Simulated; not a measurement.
**NiBi2: a trial structure relaxed**

Aim: relax NiBi2 from this start, AlB2 type (P6/mmm, No. 191), and see where it ends.

Method: DFT PBE, scalar-relativistic, plane waves, PAW.

## (1) Starting point

It takes space group P6/mmm (No. 191, hexagonal). Conventional cell: a = 4.171 Å, b = 4.171 Å, c = 4.503 Å, α = 90.00°, β = 90.00°, γ = 120.00°. Around Ni (site symmetry 6/mmm) lie 12 Bi at 3.30 Å. Bi (site symmetry -6m2) is surrounded by 3 Bi at 2.41 Å.

As a file:

```cif
data_structure
_symmetry_space_group_name_H-M 'P6/mmm'
_symmetry_Int_Tables_number 191
_cell_length_a 4.1707
_cell_length_b 4.1707
_cell_length_c 4.5032
_cell_angle_alpha 90.000
_cell_angle_beta 90.000
_cell_angle_gamma 120.000
_cell_volume 67.84
loop_
_atom_site_label
_atom_site_type_symbol
_atom_site_symmetry_multiplicity
_atom_site_Wyckoff_symbol
_atom_site_fract_x
_atom_site_fract_y
_atom_site_fract_z
_atom_site_occupancy
Ni1 Ni 1 a 0.00000 0.00000 0.00000 1
Bi1 Bi 2 d 0.33333 0.66667 0.50000 1
```

## (2) A first look at the start

File input.yaml:

```yaml
crystal:
  lattice:
    - [4.170677253, 0.0, 0.0]
    - [-2.0853386265, 3.6119124521, 0.0]
    - [0.0, 0.0, 4.5032229476]
  atoms:
    - { symbol: Ni, position: [0.0, 0.0, 0.0], spin: 2.0 }
    - { symbol: Bi, position: [0.3333333333, 0.6666666667, 0.5] }
    - { symbol: Bi, position: [0.6666666667, 0.3333333333, 0.5] }
basis:
  ecutwfc: 420
kpoints:
  mp_grid: { grid: [6, 6, 4] }
hamiltonian:
  xc: pbe
scf:
  occupations: { method: gaussian, width: 0.1 }
  lower_state_search: "off"
output:
  forces: true
  stress: true
  eigenvalues: true
  populations: true
magnetization:
  spin_polarized: true
```

The run is started by

```console
$ dft run input.yaml --threads 1 --pin off --max-ram 2560MiB --backend cpu --events-out ev --progress --plain --runs-dir out
```

What it wrote (excerpt; [...] marks lines left out):

```text
Warning: RAYON_NUM_THREADS=1 ignored (pool sized by the plan → 1); use --threads N
[...]
Pseudopotentials: kind: paw
Pseudopotential: Ni, paw, valence charge 18, recommended cutoff 420 eV (normal), Ni.paw
Pseudopotential: Bi, paw, valence charge 15, recommended cutoff 420 eV (normal), Bi.paw
Functional definition: PBE
[...]
Crystal: 3 atoms, lattice volume = 67.837 Å³
Basis set: ecut = 420 eV, 1305 PW (Γ), exchange–correlation on 60×60×64 points (8 copies of the dense FFT grid, shifted against one another)
Bands: 30, of which v1, the nominal top of the filled ones, is band 24 counted from 1 (23 counted from 0)
Symmetry: 24 space group operations
Space group: P6/mmm (ITA 191), of the structure as read, at distance tolerance 4.1e-5 Å
Magnetic group: BNS 191.233 (UNI 1463), of the structure as read, at distance tolerance 4.1e-5 Å
k-points: 21 of 144
[...]
WARN: the starting moments were not kept: the SCF closed with an absolute magnetisation of 9.4e-6 μB, where they sum to 2 μB in size (1 site). That is at most 0.1 of that sum. Measured as dr2_m measures the in/out step, that magnetisation stands 2.5e-11 eV from none, at or under the [...]
Free energy (F): -30623.314853 eV
[...]
E sigma→0 (E₀):  -30623.310195 eV
Entropy (-TS):   -0.009316 eV (-3.105 meV/atom)
Fermi energy:    14.246037 eV
[...]
--- Forces (eV/Å), atoms counted from 1 ---
  atom   1  Ni     0.00000000    -0.00000000     0.00000000
  atom   2  Bi     0.00000000     0.00000000     0.00000000
  atom   3  Bi     0.00000000    -0.00000000    -0.00000000
[...]
--- Stress (GPa, compression-positive) ---
       84.872825      -0.000000      -0.000000
        0.000000      84.872825       0.000000
       -0.000000       0.000000      -9.549053
  P = ⅓ Tr σ = 53.3989 GPa (533.989 kbar)
--- Band table (eV; the first three rows and the last of 42) ---
[...]
--- Löwdin populations: 3 sites ---
  site symbol       q [e]    m [muB]
     0     Ni     17.9263    -0.0000
     1     Bi     14.8546     0.0000
     2     Bi     14.8546     0.0000
  spilling = 0.007595 (of n_electrons = 48.000000)
```

Wall time 14 s (1 thread of Intel Xeon Platinum 8259CL at 2.50GHz (Skylake/Cascade Lake), shared host); peak memory 0.45 GiB.

Per atom:

```csv
atom,Löwdin electrons
Ni1,17.93
Bi2,14.85
Bi3,14.85
```

The Löwdin counts miss 0.36 of the 48 electrons, which the atomic orbitals do not span, so they are no charges.

The probe gives pressure 53.4 GPa, largest force 0.00 eV/Å, gap on this mesh none (metal). Stress or forces are large, so a loose relaxation on a coarse mesh comes first.

## (3) Coarse relaxation

Edit input.yaml of step 2 so:

```diff
@@ -6,3 +6,3 @@
   atoms:
-    - { symbol: Ni, position: [0.0, 0.0, 0.0], spin: 2.0 }
+    - { symbol: Ni, position: [0.0, 0.0, 0.0] }
     - { symbol: Bi, position: [0.3333333333, 0.6666666667, 0.5] }
@@ -22,4 +22,6 @@
   eigenvalues: true
-  populations: true
-magnetization:
-  spin_polarized: true
+relax:
+  adjacent_minimum: "off"
+  f_tol: 0.04
+  max_steps: 70
+  cell: { stress_tol: 0.4 }
```

The run is started by

```console
$ dft run input.yaml --threads 1 --pin off --max-ram 2560MiB --backend cpu --events-out ev --progress --plain --runs-dir out
```

What it wrote:

```text
Warning: RAYON_NUM_THREADS=1 ignored (pool sized by the plan → 1); use --threads N
Engine: dft, x86_64-unknown-linux-gnu
Pseudopotentials: kind: paw
Pseudopotential: Ni, paw, valence charge 18, recommended cutoff 420 eV (normal), Ni.paw
Pseudopotential: Bi, paw, valence charge 15, recommended cutoff 420 eV (normal), Bi.paw
Functional definition: PBE
  parameter kappa = 0.804
  parameter beta = 0.06672455060314922
  exchange = pbe_x(kappa = kappa, mu = beta*pi^2/3)
  correlation = pbe_c(beta = beta)
Crystal: 3 atoms, lattice volume = 67.837 Å³
Basis set: ecut = 420 eV, 1305 PW (Γ), exchange–correlation on 60×60×64 points (8 copies of the dense FFT grid, shifted against one another)
Bands: 29, of which v1, the nominal top of the filled ones, is band 24 counted from 1 (23 counted from 0)
Symmetry: 24 space group operations
Space group: P6/mmm (ITA 191), of the structure as read, at distance tolerance 4.1e-5 Å
k-points: 21 of 144
Non-local potential: Ni, projectors of the file, l = 0: 3, l = 1: 2, l = 2: 3, l = 3: 1
Non-local potential: Bi, projectors of the file, l = 0: 2, l = 1: 2, l = 2: 2, l = 3: 2
PAW form: soft (Blöchl's): semilocal exchange-correlation on the pseudo side does not see the compensation charge
PAW one-centre angular grid: Ni, 590 points (default); XC on 64 Gauss nodes
PAW one-centre angular grid: Bi, 590 points (default); XC on 64 Gauss nodes
Initial density: superposition of atomic densities (neutral atoms: chi_scale 0, normalization atom), corrected by the library's trained network
Initial wavefunctions: pseudopotential atomic-orbital guess
Functional: x = pbe(κ = 0.804, μ = 0.2195149727645171), c = pbe(β = 0.06672455060314922)
SCF iter   1: F=—  HF=-30623.315243 eV  |F-HF|=—  |Δ(HF+E_count)|=         —  Δρ=6.86e-3  dr2=1.11e-2  ethr=1.77e-3  ⟨swp⟩=7.2  Hψ=2775  notcnv=0
preconditioner: auto → Kerker (q_TF=auto, 2.575 Å⁻¹)  [metal: Δε(μ)=0.068 eV  Ē_g=17.561 eV  σ=0.100 eV  W_gap=0.35  n_scr=20 (ndim 8)  ℏωp=28.5 eV  f_vac=0.000  D(μ)=1.92/eV (n_scr^D=20)]
SCF iter   2: F=—  HF=-30623.315281 eV  |F-HF|=—  |Δ(HF+E_count)|=   3.75e-5  Δρ=3.24e-3  dr2=2.89e-3  ethr=2.30e-5  ⟨swp⟩=2.2  Hψ=1140  notcnv=0
SCF iter   3: F=—  HF=-30623.314919 eV  |F-HF|=—  |Δ(HF+E_count)|=   3.62e-4  Δρ=7.77e-4  dr2=4.96e-4  ethr=6.03e-6  ⟨swp⟩=1.2  Hψ=622  notcnv=0
SCF iter   4: F=—  HF=-30623.314900 eV  |F-HF|=—  |Δ(HF+E_count)|=   1.91e-5  Δρ=2.02e-4  dr2=6.06e-5  ethr=1.03e-6  ⟨swp⟩=1.1  Hψ=598  notcnv=0
SCF iter   5: F=—  HF=-30623.314856 eV  |F-HF|=—  |Δ(HF+E_count)|=   4.37e-5  Δρ=1.48e-4  dr2=1.83e-5  ethr=1.26e-7  ⟨swp⟩=2.0  Hψ=976  notcnv=0
SCF iter   6: F=—  HF=-30623.314854 eV  |F-HF|=—  |Δ(HF+E_count)|=   2.27e-6  Δρ=3.09e-5  dr2=1.50e-6  ethr=3.80e-8  ⟨swp⟩=2.0  Hψ=708  notcnv=0
SCF iter   7: F=—  HF=-30623.314853 eV  |F-HF|=—  |Δ(HF+E_count)|=   2.91e-7  Δρ=1.01e-5  dr2=1.14e-7  ethr=3.13e-9  ⟨swp⟩=2.0  Hψ=810  notcnv=0
SCF iter   8: F=-30623.314853 eV  HF=-30623.314853 eV  |F-HF|=2.24e-9  |Δ(HF+E_count)|=   1.15e-8  Δρ=3.23e-6  dr2=1.04e-8  ethr=2.08e-10  ⟨swp⟩=7.7  Hψ=2925  notcnv=0
SCF 1 converged in 8 iterations: F = -30623.314853 eV  dr2 = 1.04e-8
relax step   1: F+E_penalty+E_count = -30623.31485344 eV  Δ(F+E_penalty+E_count) = +0.000e0 eV  max|allowed force component| = 5.058e-16 eV/Å  Δτ_max = 0.0000 Å  P = +53.399 GPa  Ω = 67.837 Å³  (8 SCF iters, dr2 threshold 1.00e-7 eV, accepted)
Crystal: 3 atoms, lattice volume = 74.066 Å³
Basis set: ecut = 420 eV, 1509 PW (Γ), exchange–correlation on 60×60×64 points (8 copies of the dense FFT grid, shifted against one another)
Initial density: handed on by an earlier stage of this run
Initial wavefunctions: those handed on with the density
iter 1 solved again at ethr=2.99e-3 eV; its pass at ethr=3.10e-3 eV (dr2=1.43e0 eV) is discarded
SCF iter   1: F=—  HF=-30626.280577 eV  |F-HF|=—  |Δ(HF+E_count)|=         —  Δρ=4.20e-2  dr2=1.44e0  ethr=2.99e-3  ⟨swp⟩=1.0  Hψ=3801  notcnv=0
preconditioner: auto → Kerker (q_TF=auto, 2.538 Å⁻¹)  [metal: Δε(μ)=0.051 eV  Ē_g=17.056 eV  σ=0.100 eV  W_gap=0.28  n_scr=20 (ndim 8)  ℏωp=27.3 eV  f_vac=0.000  D(μ)=2.00/eV (n_scr^D=20)]
SCF iter   2: F=—  HF=-30626.218222 eV  |F-HF|=—  |Δ(HF+E_count)|=   6.24e-2  Δρ=1.97e-2  dr2=4.03e-1  ethr=2.99e-3  ⟨swp⟩=1.4  Hψ=620  notcnv=0
SCF iter   3: F=—  HF=-30626.186898 eV  |F-HF|=—  |Δ(HF+E_count)|=   3.13e-2  Δρ=6.76e-3  dr2=4.22e-2  ethr=8.40e-4  ⟨swp⟩=1.9  Hψ=684  notcnv=0
SCF iter   4: F=—  HF=-30626.183709 eV  |F-HF|=—  |Δ(HF+E_count)|=   3.19e-3  Δρ=7.12e-4  dr2=6.84e-4  ethr=8.79e-5  ⟨swp⟩=1.2  Hψ=795  notcnv=0
SCF iter   5: F=—  HF=-30626.183616 eV  |F-HF|=—  |Δ(HF+E_count)|=   9.23e-5  Δρ=2.39e-4  dr2=4.28e-5  ethr=1.42e-6  ⟨swp⟩=2.0  Hψ=854  notcnv=0
SCF iter   6: F=—  HF=-30626.183623 eV  |F-HF|=—  |Δ(HF+E_count)|=   6.78e-6  Δρ=5.12e-5  dr2=2.54e-6  ethr=8.91e-8  ⟨swp⟩=2.0  Hψ=1018  notcnv=0
SCF iter   7: F=—  HF=-30626.183623 eV  |F-HF|=—  |Δ(HF+E_count)|=   1.46e-8  Δρ=1.92e-5  dr2=3.75e-7  ethr=6.25e-10  ⟨swp⟩=8.8  Hψ=3404  notcnv=0
SCF iter   8: F=-30626.183623 eV  HF=-30626.183623 eV  |F-HF|=4.94e-8  |Δ(HF+E_count)|=   1.01e-8  Δρ=8.78e-6  dr2=8.98e-8  ethr=6.25e-10  ⟨swp⟩=5.5  Hψ=2476  notcnv=0
SCF 2 converged in 8 iterations: F = -30626.183623 eV  dr2 = 8.98e-8
relax step   2: F+E_penalty+E_count = -30626.18362319 eV  Δ(F+E_penalty+E_count) = -2.869e0 eV  max|allowed force component| = 2.837e-16 eV/Å  Δτ_max = 0.0000 Å  P = +31.516 GPa  Ω = 74.066 Å³  energy of the carried Pulay correction = -2.454e-3 eV  (8 SCF iters, dr2 threshold 3.00e-7 eV, accepted)
Crystal: 3 atoms, lattice volume = 79.265 Å³
Basis set: ecut = 420 eV, 1569 PW (Γ), exchange–correlation on 60×60×64 points (8 copies of the dense FFT grid, shifted against one another)
iter 1 solved again at ethr=1.35e-3 eV; its pass at ethr=3.10e-3 eV (dr2=6.49e-1 eV) is discarded
SCF iter   1: F=—  HF=-30628.106720 eV  |F-HF|=—  |Δ(HF+E_count)|=         —  Δρ=2.84e-2  dr2=6.64e-1  ethr=1.35e-3  ⟨swp⟩=1.0  Hψ=3853  notcnv=0
preconditioner: auto → Kerker (q_TF=auto, 2.509 Å⁻¹)  [metal: Δε(μ)=0.092 eV  Ē_g=16.602 eV  σ=0.100 eV  W_gap=0.48  n_scr=20 (ndim 8)  ℏωp=26.4 eV  f_vac=0.000  D(μ)=0.88/eV (n_scr^D=0)]
SCF iter   2: F=—  HF=-30628.073883 eV  |F-HF|=—  |Δ(HF+E_count)|=   3.28e-2  Δρ=1.16e-2  dr2=1.54e-1  ethr=1.35e-3  ⟨swp⟩=1.6  Hψ=626  notcnv=0
SCF iter   3: F=—  HF=-30628.061694 eV  |F-HF|=—  |Δ(HF+E_count)|=   1.22e-2  Δρ=4.56e-3  dr2=2.00e-2  ethr=3.21e-4  ⟨swp⟩=1.0  Hψ=610  notcnv=0
SCF iter   4: F=—  HF=-30628.060360 eV  |F-HF|=—  |Δ(HF+E_count)|=   1.33e-3  Δρ=7.34e-4  dr2=4.40e-4  ethr=4.16e-5  ⟨swp⟩=2.0  Hψ=1160  notcnv=0
SCF iter   5: F=—  HF=-30628.060373 eV  |F-HF|=—  |Δ(HF+E_count)|=   1.34e-5  Δρ=1.98e-4  dr2=2.47e-5  ethr=9.17e-7  ⟨swp⟩=2.0  Hψ=857  notcnv=0
SCF iter   6: F=—  HF=-30628.060334 eV  |F-HF|=—  |Δ(HF+E_count)|=   3.87e-5  Δρ=5.60e-5  dr2=2.19e-6  ethr=5.16e-8  ⟨swp⟩=2.0  Hψ=998  notcnv=0
SCF iter   7: F=-30628.060336 eV  HF=-30628.060336 eV  |F-HF|=2.82e-8  |Δ(HF+E_count)|=   1.63e-6  Δρ=1.19e-5  dr2=9.61e-8  ethr=6.25e-10  ⟨swp⟩=8.9  Hψ=3233  notcnv=0
SCF 3 converged in 7 iterations: F = -30628.060336 eV  dr2 = 9.61e-8
relax step   3: F+E_penalty+E_count = -30628.06033602 eV  Δ(F+E_penalty+E_count) = -1.877e0 eV  max|allowed force component| = 3.577e-16 eV/Å  Δτ_max = 0.0000 Å  P = +16.761 GPa  Ω = 79.265 Å³  energy of the carried Pulay correction = -4.427e-3 eV  (7 SCF iters, dr2 threshold 3.00e-7 eV, accepted)
[... from here on, the SCF cycles and remarks between the steps are left out ...]
relax step   4: F+E_penalty+E_count = -30629.21189588 eV  Δ(F+E_penalty+E_count) = -1.152e0 eV  max|allowed force component| = 2.837e-16 eV/Å  Δτ_max = 0.0000 Å  P = +6.744 GPa  Ω = 82.481 Å³  energy of the carried Pulay correction = -5.722e-3 eV  (7 SCF iters, dr2 threshold 3.00e-7 eV, accepted)
relax step   5: F+E_penalty+E_count = -30629.70528838 eV  Δ(F+E_penalty+E_count) = -4.934e-1 eV  max|allowed force component| = 8.635e-16 eV/Å  Δτ_max = 0.0000 Å  P = +1.753 GPa  Ω = 82.572 Å³  energy of the carried Pulay correction = -5.968e-3 eV  (7 SCF iters, dr2 threshold 3.00e-7 eV, accepted)
relax step   6: F+E_penalty+E_count = -30630.00235627 eV  Δ(F+E_penalty+E_count) = -2.971e-1 eV  max|allowed force component| = 3.701e-16 eV/Å  Δτ_max = 0.0000 Å  P = -0.599 GPa  Ω = 80.446 Å³  energy of the carried Pulay correction = -5.460e-3 eV  (7 SCF iters, dr2 threshold 3.00e-7 eV, accepted)
relax step   7: F+E_penalty+E_count = -30630.27776157 eV  Δ(F+E_penalty+E_count) = -2.754e-1 eV  max|allowed force component| = 9.869e-17 eV/Å  Δτ_max = 0.0000 Å  P = -1.067 GPa  Ω = 77.208 Å³  energy of the carried Pulay correction = -4.529e-3 eV  (7 SCF iters, dr2 threshold 3.00e-7 eV, accepted)
relax step   8: F+E_penalty+E_count = -30630.41275488 eV  Δ(F+E_penalty+E_count) = -1.350e-1 eV  max|allowed force component| = 2.035e-16 eV/Å  Δτ_max = 0.0000 Å  P = -0.073 GPa  Ω = 73.510 Å³  energy of the carried Pulay correction = -3.374e-3 eV  (7 SCF iters, dr2 threshold 3.00e-7 eV, accepted)
relax step   9: F+E_penalty+E_count = -30630.63748140 eV  Δ(F+E_penalty+E_count) = -2.247e-1 eV  max|allowed force component| = 1.665e-16 eV/Å  Δτ_max = 0.0000 Å  P = +4.569 GPa  Ω = 73.510 Å³  stress off target by 6.85e0 GPa  SCF on the basis re-selected at this cell (its energy is not comparable with the rows above)  (7 SCF iters)
relax step  10: F+E_penalty+E_count = -30630.72262113 eV  Δ(F+E_penalty+E_count) = -8.514e-2 eV  max|allowed force component| = 7.401e-17 eV/Å  Δτ_max = 0.0000 Å  P = -1.469 GPa  Ω = 80.514 Å³  energy of the carried Pulay correction = -2.518e-3 eV  (8 SCF iters, dr2 threshold 3.00e-7 eV, accepted)
relax step  11: F+E_penalty+E_count = -30630.73391800 eV  Δ(F+E_penalty+E_count) = -1.130e-2 eV  max|allowed force component| = 2.035e-16 eV/Å  Δτ_max = 0.0000 Å  P = -0.316 GPa  Ω = 78.715 Å³  energy of the carried Pulay correction = -1.736e-3 eV  (6 SCF iters, dr2 threshold 3.00e-7 eV, accepted)
iter 1 solved again at ethr=1.23e-7 eV; its pass at ethr=3.10e-3 eV (dr2=5.89e-5 eV) is discarded
SCF iter   1: F=—  HF=-30630.732063 eV  |F-HF|=—  |Δ(HF+E_count)|=         —  Δρ=7.65e-4  dr2=1.22e-5  ethr=1.23e-7  ⟨swp⟩=3.9  Hψ=4210  notcnv=0
preconditioner: auto → Resta (q_TF=auto, 2.512 Å⁻¹)  ε∞=3.7  [insulator: Δε(μ)=0.240 eV  Ē_g=16.141 eV  σ=0.100 eV  W_gap=0.78  n_scr=26 (ndim 8)  ℏωp=26.5 eV  f_vac=0.000  D(μ)=0.92/eV (n_scr^D=6)  ε∞_Penn≈3.7]
SCF iter   2: F=—  HF=-30630.734232 eV  |F-HF|=—  |Δ(HF+E_count)|=   2.17e-3  Δρ=3.87e-4  dr2=2.74e-6  ethr=2.54e-8  ⟨swp⟩=2.0  Hψ=675  notcnv=0
SCF iter   3: F=—  HF=-30630.734969 eV  |F-HF|=—  |Δ(HF+E_count)|=   7.38e-4  Δρ=2.89e-5  dr2=2.51e-8  ethr=5.71e-9  ⟨swp⟩=2.0  Hψ=728  notcnv=0
SCF iter   4: F=—  HF=-30630.734973 eV  |F-HF|=—  |Δ(HF+E_count)|=   3.91e-6  Δρ=4.19e-6  dr2=7.46e-9  ethr=5.23e-11  ⟨swp⟩=2.0  Hψ=1117  notcnv=0
iter 5 did not close the SCF: its close was put off for the readings that it lacked (scf_convergence_deferred on its scf_iter line)
SCF iter   5: F=-30630.734973 eV  HF=-30630.734973 eV  |F-HF|=4.44e-10  |Δ(HF+E_count)|=   1.07e-8  Δρ=1.01e-6  dr2=6.04e-10  ethr=1.56e-11  ⟨swp⟩=2.0  Hψ=704  notcnv=0
SCF iter   6: F=-30630.734973 eV  HF=-30630.734973 eV  |F-HF|=4.73e-11  |Δ(HF+E_count)|=  3.27e-11  Δρ=2.67e-7  dr2=4.57e-11  ethr=1.26e-12  ⟨swp⟩=3.0  Hψ=1929  notcnv=0
SCF 12 converged in 6 iterations: F = -30630.734973 eV  dr2 = 4.57e-11
relax step  12: F+E_penalty+E_count = -30630.73497337 eV  Δ(F+E_penalty+E_count) = -1.055e-3 eV  max|allowed force component| = 1.727e-16 eV/Å  Δτ_max = 0.0000 Å  P = -0.353 GPa  Ω = 78.715 Å³  stress off target by 3.68e-1 GPa  SCF on the basis re-selected at this cell (its energy is not comparable with the rows above)  (6 SCF iters)
basis re-selected at this cell: Δ(F+E_penalty+E_count) = -1.055e-3 eV, ΔP = -0.037 GPa vs the last step (what re-selecting the basis moved, of the pressure what is left beyond the Pulay correction that the steps carried, after the strain that the cell walked since its last selection, with what the two solves' SCF thresholds leave and, on support functions, any second-order correction that the steps lacked; it is no measure of the basis error at this ecutwfc). This SCF's stress stands 3.68e-1 GPa from its target on what of the cell is left free (relax.cell.stress_tol is 4.00e-1 GPa) and its largest allowed force component is 1.73e-16 eV/Å (relax.f_tol is 4.00e-2 eV/Å): within both
SCF converged after 6 iterations
Free energy (F): -30630.734973 eV
Harris-Foulkes:  -30630.734973 eV  (|F-HF|=4.73e-11)
Internal energy: -30630.730350 eV  (E = F + TS)
E sigma→0 (E₀):  -30630.732662 eV
Entropy (-TS):   -0.004624 eV (-1.541 meV/atom)
Fermi energy:    11.538977 eV
--- Per-component energies (eV) ---
  E_band       = -556.166023
  E_kinetic    = 887.561876
  E_local      = -7394.270897  (includes V_loc(G=0)·N_el)
  E_nonlocal   = 1770.606947
  E_hartree    = 2847.184721
  E_xc         = -384.505365
  E_vxc        = -393.809967  (∫ρ·V_xc dr)
  E_paw        = -22968.483918  (= ΣΔE_a)
  E_vpaw       = -1120.623688  (= ΣTr[D̂ρ^β])
  E_aug_tail   = -0.000357  (compensation charges beyond the density's cutoff)
  E_ewald      = -5388.823357
  E_smearing   = -0.004624  (= −TS)
  E_closure    = -0.000000  (closes the sum)
  Σ components = -30630.734973   (vs F -30630.734973, Δ=0.00e0)
--- Forces (eV/Å), atoms counted from 1 ---
  atom   1  Ni     0.00000000     0.00000000     0.00000000
  atom   2  Bi    -0.00000000    -0.00000000    -0.00000000
  atom   3  Bi    -0.00000000     0.00000000     0.00000000
  max |Σ_I F_I| component: 9.25e-17 eV/Å
--- Stress (GPa, compression-positive) ---
       -0.344867       0.000000       0.000000
        0.000000      -0.344867       0.000000
        0.000000       0.000000      -0.368236
  P = ⅓ Tr σ = -0.3527 GPa (-3.527 kbar)
--- Band table (eV; the first three rows and the last of 21) ---
  k-point 0: bands = ["-90.5348", "-50.9993", "-50.9993", "-50.9195", "-11.7360", "-11.6043", "-11.6043", "-11.5276", "-11.4886", "-11.4886", "-11.4336", "-11.4336", "-11.3752", "-11.3752", "-2.0476", "2.2289", "7.7497", "7.7497", "10.0944", "10.7828", "10.7828", "11.0275", "11.0275", "11.2585", "11.2585", "11.3543", "13.8736", "18.1582", "18.5925"]
  k-point 1: bands = ["-90.5347", "-50.9992", "-50.9992", "-50.9212", "-11.6183", "-11.5999", "-11.5999", "-11.5356", "-11.5356", "-11.4300", "-11.4300", "-11.4113", "-11.4113", "-11.3919", "-1.3301", "2.9233", "8.4927", "8.4927", "8.7485", "10.4068", "10.4068", "10.7816", "11.1446", "11.1446", "12.2221", "12.2221", "12.4096", "13.4099", "18.7350"]
  k-point 2: bands = ["-90.5346", "-50.9990", "-50.9990", "-50.9230", "-11.5949", "-11.5949", "-11.5828", "-11.5828", "-11.5008", "-11.4490", "-11.4490", "-11.4245", "-11.4245", "-11.2545", "-0.2327", "4.0219", "5.8623", "9.7147", "9.7147", "10.1451", "10.2600", "10.2600", "10.6958", "10.6958", "11.3348", "14.2285", "14.3548", "14.3548", "15.0498"]
  k-point 20: bands = ["-90.5346", "-50.9990", "-50.9990", "-50.9230", "-11.7248", "-11.6006", "-11.5869", "-11.5869", "-11.5171", "-11.5171", "-11.4320", "-11.2975", "-11.2975", "-11.2834", "1.3356", "1.3356", "7.6233", "7.6233", "7.8952", "10.5103", "10.5103", "10.5928", "10.9097", "10.9097", "12.1895", "13.2731", "13.2731", "15.2873", "16.9313"]
--- Relaxed structure (10 steps of the walk, 10 accepted, 2 SCFs on fresh bases) ---
  F+E_penalty+E_count = -30630.73497337 eV   max|allowed force component| = 1.727e-16 eV/Å   (the final SCF, on the basis selected at the relaxed cell)
  cell:  # Å, volume = 78.7146 Å³
    - [5.255635291514656, -2.62601210204509e-33, 7.053980824652356e-19]
    - [-2.627817645757328, 4.551513675477725, -3.5269904123261986e-19]
    - [7.616424478442876e-19, -1.9847765887543926e-33, 3.290595035223429]
  atoms:
    - { symbol: Ni, position: [-1.3216276007971522e-34, -1.155301593875062e-34, -2.3182538441796384e-69] }
    - { symbol: Bi, position: [0.33333333333333337, 0.6666666666666667, 0.5] }
    - { symbol: Bi, position: [0.6666666666666667, 0.33333333333333337, 0.5] }
```

It took 48 s on 1 thread of Intel Xeon Platinum 8259CL at 2.50GHz (Skylake/Cascade Lake), shared host; peak memory 0.45 GiB.

Step by step:

| step | E - E(step 1) (eV/cell) | largest force component (eV/Å) | pressure (GPa) | volume (Å³) |
| --- | --- | --- | --- | --- |
| 1 | 0.0000 | 0.0000 | 53.40 | 67.84 |
| 2 | -2.8688 | 0.0000 | 31.52 | 74.07 |
| 3 | -4.7455 | 0.0000 | 16.76 | 79.27 |
| 4 | -5.8970 | 0.0000 | 6.74 | 82.48 |
| 5 | -6.3904 | 0.0000 | 1.75 | 82.57 |
| 6 | -6.6875 | 0.0000 | -0.60 | 80.45 |
| 7 | -6.9629 | 0.0000 | -1.07 | 77.21 |
| 8 | -7.0979 | 0.0000 | -0.07 | 73.51 |
| 9 | -7.3226 | 0.0000 | 4.57 | 73.51 |
| 10 | -7.4078 | 0.0000 | -1.47 | 80.51 |
| 11 | -7.4191 | 0.0000 | -0.32 | 78.71 |
| 12 | -7.4201 | 0.0000 | -0.35 | 78.71 |

Step 1 is the start. Steps 9, 12 each repeat the geometry before them on a plane-wave basis chosen anew, so the energy can jump there without any move.

|  | before | after | change |
| --- | --- | --- | --- |
| a (Å) | 4.171 | 5.256 | +26.0 % |
| b (Å) | 4.171 | 5.256 | +26.0 % |
| c (Å) | 4.503 | 3.291 | -26.9 % |
| volume (Å³/atom) | 22.61 | 26.24 | +16.0 % |
| shortest distance (Å) | 2.408 | 3.034 | +26.0 % |
| space group (0.01 Å) | P6/mmm | P6/mmm | same |

The run keeps the 24 symmetry operations of the start, so it could not have lowered the symmetry.

[end of part 1 of 2]
